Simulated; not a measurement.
# SnPb3: the cost of one run

Method: DFT PBE, scalar-relativistic, plane waves, PAW.

## Step 1: The system as given

Symmetry: P6_3/mmc, No. 194, hexagonal system. The conventional cell has a = 6.872 Å, b = 6.872 Å, c = 5.961 Å, α = 90.00°, β = 90.00°, γ = 120.00°. Around Sn (site symmetry -6m2) lie 12 Pb at 3.44 to 3.57 Å. Pb (site symmetry mm2) has 8 Pb at 3.40 to 3.59 Å and 4 Sn at 3.44 to 3.57 Å as nearest neighbours.

Structure file:

```cif
data_structure
_symmetry_space_group_name_H-M 'P 1'
_symmetry_Int_Tables_number 1
_cell_length_a 6.8717
_cell_length_b 6.8717
_cell_length_c 5.9610
_cell_angle_alpha 90.000
_cell_angle_beta 90.000
_cell_angle_gamma 120.000
_cell_volume 243.77
loop_
_atom_site_label
_atom_site_type_symbol
_atom_site_fract_x
_atom_site_fract_y
_atom_site_fract_z
_atom_site_occupancy
Sn1 Sn 0.66667 0.33333 0.25000 1
Sn2 Sn 0.33333 0.66667 0.75000 1
Pb1 Pb 0.33721 0.16861 0.75000 1
Pb2 Pb 0.83139 0.16861 0.75000 1
Pb3 Pb 0.83139 0.66279 0.75000 1
Pb4 Pb 0.66279 0.83139 0.25000 1
Pb5 Pb 0.16861 0.83139 0.25000 1
Pb6 Pb 0.16861 0.33721 0.25000 1
```

(A quick probe on a coarse mesh, which set the mesh and smearing, is not shown.)

## Step 3: Relaxing cell and atoms

input.yaml

```yaml
crystal:
  lattice:
    - [6.8717013589, 0.0, 0.0]
    - [-3.4358506795, 5.951067944, 0.0]
    - [0.0, 0.0, 5.96095958]
  atoms:
    - { symbol: Sn, position: [0.66666667, 0.33333333, 0.25] }
    - { symbol: Sn, position: [0.33333333, 0.66666667, 0.75] }
    - { symbol: Pb, position: [0.33721245, 0.16860622, 0.75] }
    - { symbol: Pb, position: [0.83139378, 0.16860622, 0.75] }
    - { symbol: Pb, position: [0.83139378, 0.66278755, 0.75] }
    - { symbol: Pb, position: [0.66278755, 0.83139378, 0.25] }
    - { symbol: Pb, position: [0.16860622, 0.83139378, 0.25] }
    - { symbol: Pb, position: [0.16860622, 0.33721245, 0.25] }
basis:
  ecutwfc: 420
kpoints:
  mp_grid: { grid: [6, 6, 6] }
hamiltonian:
  xc: pbe
scf:
  occupations: { method: gaussian, width: 0.1 }
output:
  forces: true
  stress: true
  eigenvalues: true
relax:
  adjacent_minimum: "off"
  f_tol: 0.01
  max_steps: 80
  cell: { stress_tol: 0.05 }
```

Started as:

```bash
dft run input.yaml --threads 1 --pin off --max-ram 2560MiB --backend cpu --events-out ev --progress --plain --runs-dir out
```

What time and memory should one allow on 1 thread of Intel Xeon 6975P-C (Granite Rapids), shared host?

About 76 s, with a peak of 0.74 GiB.
